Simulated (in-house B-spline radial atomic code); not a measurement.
**Pt¹⁷⁺: excited configurations**

Wanted: excitation energies of Pt¹⁷⁺ as differences of total energies (ΔSCF).

The numbers are computed with in-house B-spline radial atomic code version 1 (Dirac-Hartree-Fock, average of configuration, Fermi nucleus, basis-set limit), except any that are marked as measured or tabulated.

## 1. Starting point

```
element       : platinum (Z = 78)
charge        : +17
electrons     : 61
configuration : [Kr] 4d10 4f13 5s2
Hamiltonian   : Dirac-Coulomb
nucleus       : Fermi, rms radius 5.427 fm
```

Outer shells as boxes (Hund's rule):

[Kr] 4d10 4f13 5s2
```
[Kr] core
4d [↑↓][↑↓][↑↓][↑↓][↑↓]
4f [↑↓][↑↓][↑↓][↑↓][↑↓][↑↓][↑ ]
5s [↑↓]
```

The boxes draw the filling by Hund's rule, which heavy ions in jj coupling don't follow; these runs average over all states of the configuration.

Settings, as recorded:

```ini
Z = 78
electrons = 61.0
configuration = [Kr] 4d10 4f13 5s2
hamiltonian = dirac
method = hf
spin_polarised = False
nucleus = fermi
rms_radius = 5.427
mass_number = 195
atomic_mass = 194.964794325
speed_of_light = 137.035999084
```

This reference run was done before. Its total energy is -18332.191626 hartree, and its levels are (the highest eight at most):

| orbital | occupation | energy (eV) | <r> (bohr) |
| --- | --- | --- | --- |
| 4s1/2 | 2 | -1130.91 | 0.4128 |
| 4p1/2 | 2 | -1013.39 | 0.4162 |
| 4p3/2 | 4 | -918.98 | 0.4469 |
| 4d3/2 | 4 | -727.56 | 0.4535 |
| 4d5/2 | 6 | -709.59 | 0.4638 |
| 4f5/2 | 5.57143 | -463.87 | 0.4766 |
| 4f7/2 | 7.42857 | -460.06 | 0.4820 |
| 5s1/2 | 2 | -442.00 | 0.8613 |

## 2. Run with [Kr] 4d9 4f13 5s2 9d1

Changes to the settings of step 1:

```diff
@@ -2,3 +2,3 @@
 electrons = 61.0
-configuration = [Kr] 4d10 4f13 5s2
+configuration = [Kr] 4d9 4f13 5s2 9d1
 hamiltonian = dirac
```

From the run's result record (rounded, not every field):

```text
status: converged
scf [iteration, energy, orbital gradient]:
  - [1, -18170.5845792, 3.47]
  - [2, -18269.2341836, 2.15]
  - [3, -18305.4923242, 0.579]
  - [4, -18308.4675186, 0.162]
  - [5, -18308.6112988, 0.0763]
  - [6, -18308.6671051, 0.00624]
  - [7, -18308.6671826, 0.000432]
  - [8, -18308.667183, 4.03e-05]
  - [9, -18308.667183, 1.6e-06]
  - [10, -18308.667183, 6.18e-08]
energy [hartree]: {"total": -18308.667183, "kinetic": 20943.4404383, "nuclear": -45085.5012681, "coulomb": 6164.65555709, "exact_exchange": -331.261910323}
breit [hartree]: {"gaunt": 23.06325, "retardation": -2.439975, "frequency_dependence": -0.4347553}
qed [hartree]: {"self_energy": 17.19361, "uehling": -3.4311, "wichmann_kroll": 0.1472189}
recoil [hartree]: 0.03143689
total_with_corrections [hartree]: -18274.5374942
orbitals [hartree, bohr; first row names the columns]:
  - ["name", "occ", "eps", "<r>"]
  - ["1s1/2", 2.0, -2916.0778, 0.01715]
  - ["2s1/2", 2.0, -530.71706, 0.07164]
  - ["2p1/2", 2.0, -508.32073, 0.059127]
  - ["2p3/2", 4.0, -444.63891, 0.067511]
  - ["3s1/2", 2.0, -138.98786, 0.18601]
  - ["3p1/2", 2.0, -128.98466, 0.17654]
  - ["3p3/2", 4.0, -114.76382, 0.1918]
  - ["3d3/2", 4.0, -98.383359, 0.16764]
  - ["3d5/2", 6.0, -95.345339, 0.17233]
  - ["4s1/2", 2.0, -42.879931, 0.41139]
  - ["4p1/2", 2.0, -38.533479, 0.41459]
  - ["4p3/2", 4.0, -35.033125, 0.44486]
  - ["4d3/2", 3.6, -28.057525, 0.44999]
  - ["4d5/2", 5.4, -27.389241, 0.45995]
  - ["4f5/2", 5.5714, -18.319934, 0.4685]
  - ["4f7/2", 7.4286, -18.176231, 0.4736]
  - ["5s1/2", 2.0, -17.136087, 0.84792]
  - ["9d3/2", 0.4, -2.6576987, 4.9355]
  - ["9d5/2", 0.6, -2.6427146, 4.9643]
sum_r [bohr^k]: {"-1": 578.061, "1": 24.07483, "2": 36.91939}
energy_minus_base [hartree]: 23.5244425
energy_minus_base_with_corrections [hartree]: 23.5069498
```

It took 1.2 s on 1 thread, shared host.

energy_minus_base is the energy less that of the reference run.

## 3. [Kr] 4d10 4f12 5s2 7g1

Changes to the settings of step 2:

```diff
@@ -2,3 +2,3 @@
 electrons = 61.0
-configuration = [Kr] 4d9 4f13 5s2 9d1
+configuration = [Kr] 4d10 4f12 5s2 7g1
 hamiltonian = dirac
```

From the record:

```text
status: converged
scf [iteration, energy, orbital gradient]:
  - [1, -18186.0722449, 3.43]
  - [2, -18282.0918847, 2.04]
  - [3, -18315.8058362, 0.564]
  - [4, -18318.6176929, 0.157]
  - [5, -18318.7582429, 0.0739]
  - [6, -18318.8114358, 0.0048]
  - [7, -18318.8114991, 0.000416]
  - [8, -18318.8114994, 3.73e-05]
  - [9, -18318.8114994, 1.35e-06]
  - [10, -18318.8114994, 4.73e-08]
energy [hartree]: {"total": -18318.8114994, "kinetic": 20954.1745321, "nuclear": -45117.3291115, "coulomb": 6176.64576674, "exact_exchange": -332.302686846}
breit [hartree]: {"gaunt": 23.08838, "retardation": -2.443935, "frequency_dependence": -0.4347745}
qed [hartree]: {"self_energy": 17.19325, "uehling": -3.430921, "wichmann_kroll": 0.1472113}
recoil [hartree]: 0.03143673
total_with_corrections [hartree]: -18284.660853
orbitals [hartree, bohr; first row names the columns]:
  - ["name", "occ", "eps", "<r>"]
  - ["1s1/2", 2.0, -2915.6637, 0.01715]
  - ["2s1/2", 2.0, -530.36968, 0.071649]
  - ["2p1/2", 2.0, -507.95485, 0.059135]
  - ["2p3/2", 4.0, -444.28754, 0.067521]
  - ["3s1/2", 2.0, -138.8161, 0.18606]
  - ["3p1/2", 2.0, -128.80092, 0.1766]
  - ["3p3/2", 4.0, -114.59098, 0.19186]
  - ["3d3/2", 4.0, -98.189233, 0.16751]
  - ["3d5/2", 6.0, -95.155971, 0.17219]
  - ["4s1/2", 2.0, -42.773499, 0.4114]
  - ["4p1/2", 2.0, -38.443192, 0.41459]
  - ["4p3/2", 4.0, -34.940302, 0.44482]
  - ["4d3/2", 4.0, -27.880723, 0.45031]
  - ["4d5/2", 6.0, -27.210919, 0.46032]
  - ["4f5/2", 5.1429, -18.217636, 0.46835]
  - ["4f7/2", 6.8571, -18.073779, 0.47346]
  - ["5s1/2", 2.0, -17.008911, 0.84863]
  - ["7g7/2", 0.44444, -3.4250107, 3.3499]
  - ["7g9/2", 0.55556, -3.4251145, 3.3501]
sum_r [bohr^k]: {"-1": 578.4691, "1": 22.45889, "2": 22.30705}
energy_minus_base [hartree]: 13.3801261
energy_minus_base_with_corrections [hartree]: 13.383591
```

Run time: 1.4 s. Hardware: 1 thread, shared host.

Radial density 4πr²n(r) and radial functions P(r) = rR(r):

| r (bohr) | 4πr²n | 4f7/2 | 7g9/2 |
| --- | --- | --- | --- |
| 0.00200 | 26.82 | 0.0000 | 0.0000 |
| 0.00316 | 47.50 | 0.0000 | 0.0000 |
| 0.00499 | 75.74 | 0.0000 | 0.0000 |
| 0.00787 | 103.0 | 0.0000 | 0.0000 |
| 0.0124 | 112.3 | 0.0003 | 0.0000 |
| 0.0196 | 101.0 | 0.0014 | 0.0000 |
| 0.0310 | 109.7 | 0.0071 | 0.0000 |
| 0.0489 | 143.3 | 0.0319 | 0.0001 |
| 0.0772 | 122.0 | 0.1233 | 0.0007 |
| 0.122 | 125.3 | 0.3851 | 0.0042 |
| 0.192 | 109.8 | 0.8908 | 0.0198 |
| 0.304 | 74.22 | 1.4199 | 0.0756 |
| 0.480 | 69.55 | 1.3949 | 0.2159 |
| 0.757 | 16.91 | 0.7563 | 0.4196 |
| 1.20 | 1.555 | 0.1683 | 0.2302 |
| 1.89 | 0.2491 | 0.0090 | -0.4879 |
| 2.98 | 0.1274 | 0.0001 | 0.3571 |
| 4.70 | 0.2019 | 0.0000 | 0.4493 |
| 7.43 | 0.0001900 | 0.0000 | 0.0138 |
| 11.7 | 2.837e-11 | 0.0000 | 0.0000 |

Clear maxima of the radial density (full grid of the record): 0.012, 0.049, 0.15, 0.38, 3.7 bohr.

## 4. Run with [Kr] 4d10 4f12 5s2 9g1

Changes to the settings of step 3:

```diff
@@ -2,3 +2,3 @@
 electrons = 61.0
-configuration = [Kr] 4d10 4f12 5s2 7g1
+configuration = [Kr] 4d10 4f12 5s2 9g1
 hamiltonian = dirac
```

From the record:

```text
status: converged
scf [iteration, energy, orbital gradient]:
  - [1, -18184.6216035, 3.43]
  - [2, -18280.8719059, 2.04]
  - [3, -18314.4487381, 0.565]
  - [4, -18317.2550236, 0.157]
  - [5, -18317.3960132, 0.0741]
  - [6, -18317.4492236, 0.0048]
  - [7, -18317.4492865, 0.000415]
  - [8, -18317.4492868, 3.67e-05]
  - [9, -18317.4492868, 1.38e-06]
  - [10, -18317.4492868, 5.02e-08]
energy [hartree]: {"total": -18317.4492868, "kinetic": 20952.8210676, "nuclear": -45105.2630171, "coulomb": 6167.28044901, "exact_exchange": -332.287786236}
breit [hartree]: {"gaunt": 23.08843, "retardation": -2.443931, "frequency_dependence": -0.4347741}
qed [hartree]: {"self_energy": 17.19329, "uehling": -3.430929, "wichmann_kroll": 0.1472116}
recoil [hartree]: 0.03143435
total_with_corrections [hartree]: -18283.2985509
orbitals [hartree, bohr; first row names the columns]:
  - ["name", "occ", "eps", "<r>"]
  - ["1s1/2", 2.0, -2915.8186, 0.01715]
  - ["2s1/2", 2.0, -530.52483, 0.071649]
  - ["2p1/2", 2.0, -508.10993, 0.059135]
  - ["2p3/2", 4.0, -444.44265, 0.067521]
  - ["3s1/2", 2.0, -138.97196, 0.18606]
  - ["3p1/2", 2.0, -128.95669, 0.1766]
  - ["3p3/2", 4.0, -114.74688, 0.19187]
  - ["3d3/2", 4.0, -98.344956, 0.16751]
  - ["3d5/2", 6.0, -95.311735, 0.17219]
  - ["4s1/2", 2.0, -42.930762, 0.4114]
  - ["4p1/2", 2.0, -38.600329, 0.41459]
  - ["4p3/2", 4.0, -35.097354, 0.4448]
  - ["4d3/2", 4.0, -28.037496, 0.45028]
  - ["4d5/2", 6.0, -27.36764, 0.46029]
  - ["4f5/2", 5.1429, -18.3737, 0.46824]
  - ["4f7/2", 6.8571, -18.229808, 0.47335]
  - ["5s1/2", 2.0, -17.158179, 0.84818]
  - ["9g7/2", 0.44444, -2.0627618, 5.9614]
  - ["9g9/2", 0.55556, -2.0627425, 5.9618]
sum_r [bohr^k]: {"-1": 578.3144, "1": 25.06788, "2": 49.74937}
energy_minus_base [hartree]: 14.7423387
energy_minus_base_with_corrections [hartree]: 14.7458931
```

Wall time 2.6 s (1 thread, shared host).

## 5. Run with [Kr] 4d9 4f13 5s2 7d1

Changes to the settings of step 4:

```diff
@@ -2,3 +2,3 @@
 electrons = 61.0
-configuration = [Kr] 4d10 4f12 5s2 9g1
+configuration = [Kr] 4d9 4f13 5s2 7d1
 hamiltonian = dirac
```

From the record:

```text
status: converged
scf [iteration, energy, orbital gradient]:
  - [1, -18173.1445182, 3.47]
  - [2, -18271.0835544, 2.17]
  - [3, -18307.6570743, 0.576]
  - [4, -18310.6306269, 0.162]
  - [5, -18310.7718712, 0.0758]
  - [6, -18310.8273945, 0.00644]
  - [7, -18310.8274799, 0.000432]
  - [8, -18310.8274802, 4.03e-05]
  - [9, -18310.8274802, 1.6e-06]
  - [10, -18310.8274802, 6.27e-08]
energy [hartree]: {"total": -18310.8274802, "kinetic": 20945.6028708, "nuclear": -45101.7894371, "coulomb": 6176.65025548, "exact_exchange": -331.291169412}
breit [hartree]: {"gaunt": 23.06415, "retardation": -2.440143, "frequency_dependence": -0.4347511}
qed [hartree]: {"self_energy": 17.19352, "uehling": -3.43108, "wichmann_kroll": 0.1472181}
recoil [hartree]: 0.03144056
total_with_corrections [hartree]: -18276.6971278
orbitals [hartree, bohr; first row names the columns]:
  - ["name", "occ", "eps", "<r>"]
  - ["1s1/2", 2.0, -2915.8683, 0.01715]
  - ["2s1/2", 2.0, -530.50885, 0.071641]
  - ["2p1/2", 2.0, -508.11211, 0.059127]
  - ["2p3/2", 4.0, -444.43064, 0.067511]
  - ["3s1/2", 2.0, -138.78511, 0.18601]
  - ["3p1/2", 2.0, -128.78155, 0.17654]
  - ["3p3/2", 4.0, -114.56127, 0.19181]
  - ["3d3/2", 4.0, -98.17995, 0.16765]
  - ["3d5/2", 6.0, -95.142118, 0.17234]
  - ["4s1/2", 2.0, -42.683264, 0.41142]
  - ["4p1/2", 2.0, -38.33702, 0.41463]
  - ["4p3/2", 4.0, -34.83736, 0.44491]
  - ["4d3/2", 3.6, -27.862298, 0.45005]
  - ["4d5/2", 5.4, -27.194267, 0.46002]
  - ["4f5/2", 5.5714, -18.124768, 0.46872]
  - ["4f7/2", 7.4286, -17.981186, 0.47382]
  - ["5s1/2", 2.0, -16.954184, 0.84841]
  - ["7d3/2", 0.4, -4.8314214, 2.6581]
  - ["7d5/2", 0.6, -4.7945088, 2.6796]
sum_r [bohr^k]: {"-1": 578.2698, "1": 21.798, "2": 17.50739}
energy_minus_base [hartree]: 21.3641453
energy_minus_base_with_corrections [hartree]: 21.3473162
```

Wall time 1.2 s (1 thread, shared host).

## 6. Configuration [Kr] 4d9 4f13 5s2 5p1

Changes to the settings of step 5:

```diff
@@ -2,3 +2,3 @@
 electrons = 61.0
-configuration = [Kr] 4d9 4f13 5s2 7d1
+configuration = [Kr] 4d9 4f13 5s2 5p1
 hamiltonian = dirac
```

From the record:

```text
status: converged
scf [iteration, energy, orbital gradient]:
  - [1, -18185.142089, 3.48]
  - [2, -18279.1791989, 2.24]
  - [3, -18317.3598355, 0.6]
  - [4, -18320.3416256, 0.16]
  - [5, -18320.4763477, 0.079]
  - [6, -18320.5302867, 0.00669]
  - [7, -18320.5303975, 0.000473]
  - [8, -18320.530398, 5.18e-05]
  - [9, -18320.530398, 1.98e-06]
  - [10, -18320.530398, 5.21e-08]
energy [hartree]: {"total": -18320.530398, "kinetic": 20956.3032798, "nuclear": -45160.8936063, "coulomb": 6215.82600698, "exact_exchange": -331.766078381}
breit [hartree]: {"gaunt": 23.0802, "retardation": -2.44266, "frequency_dependence": -0.4353686}
qed [hartree]: {"self_energy": 17.19421, "uehling": -3.431003, "wichmann_kroll": 0.1472162}
recoil [hartree]: 0.03144724
total_with_corrections [hartree]: -18286.386357
orbitals [hartree, bohr; first row names the columns]:
  - ["name", "occ", "eps", "<r>"]
  - ["1s1/2", 2.0, -2915.1217, 0.01715]
  - ["2s1/2", 2.0, -529.80855, 0.071643]
  - ["2p1/2", 2.0, -507.40614, 0.059128]
  - ["2p3/2", 4.0, -443.72978, 0.067513]
  - ["3s1/2", 2.0, -138.12119, 0.18603]
  - ["3p1/2", 2.0, -128.11831, 0.17655]
  - ["3p3/2", 4.0, -113.90028, 0.19181]
  - ["3d3/2", 4.0, -97.509814, 0.16767]
  - ["3d5/2", 6.0, -94.472857, 0.17236]
  - ["4s1/2", 2.0, -42.054573, 0.41157]
  - ["4p1/2", 2.0, -37.712124, 0.4148]
  - ["4p3/2", 4.0, -34.216482, 0.44522]
  - ["4d3/2", 3.6, -27.234338, 0.45076]
  - ["4d5/2", 5.4, -26.567573, 0.46077]
  - ["4f5/2", 5.5714, -17.50027, 0.47056]
  - ["4f7/2", 7.4286, -17.357096, 0.47572]
  - ["5s1/2", 2.0, -16.524423, 0.85445]
  - ["5p1/2", 0.33333, -15.087706, 0.88889]
  - ["5p3/2", 0.66667, -14.244347, 0.94036]
sum_r [bohr^k]: {"-1": 579.0276, "1": 20.09539, "2": 10.54472}
energy_minus_base [hartree]: 11.6612275
energy_minus_base_with_corrections [hartree]: 11.658087
```

Run time: 0.95 s. Hardware: 1 thread, shared host.

## 7. The excitation energies

| net move | configuration | energy above the reference (eV) | with Breit, QED, recoil (eV) | largest <r> (bohr) |
| --- | --- | --- | --- | --- |
| 4d → 5p | [Kr] 4d9 4f13 5s2 5p1 | 317.32 | 317.23 | 0.940 |
| 4f → 7g | [Kr] 4d10 4f12 5s2 7g1 | 364.09 | 364.19 | 3.35 |
| 4f → 9g | [Kr] 4d10 4f12 5s2 9g1 | 401.16 | 401.26 | 5.96 |
| 4d → 7d | [Kr] 4d9 4f13 5s2 7d1 | 581.35 | 580.89 | 2.68 |
| 4d → 9d | [Kr] 4d9 4f13 5s2 9d1 | 640.13 | 639.66 | 4.96 |

Quantum defects of the promoted electron, δ = n − ζ/√(−2ε) with ζ = 18 and ε its orbital energy in hartree:

| promotion | δ |
| --- | --- |
| 4f → 7g | 0.123 |
| 4f → 9g | 0.138 |
| 4d → 7d | 1.196 |
| 4d → 9d | 1.179 |

**Reading.** At the bottom stands 4d → 5p (317.32 eV), at the top 4d → 9d (640.13 eV). Koopmans' estimate of the ionisation threshold is 442.00 eV; 2 configurations exceed it by over 2 % and could autoionise. Two partly filled shells share a symmetry and can mix in the average, which may lower the energy, for: 4d → 7d; 4d → 9d. These are averages over configurations, without correlation, not spectroscopic levels.
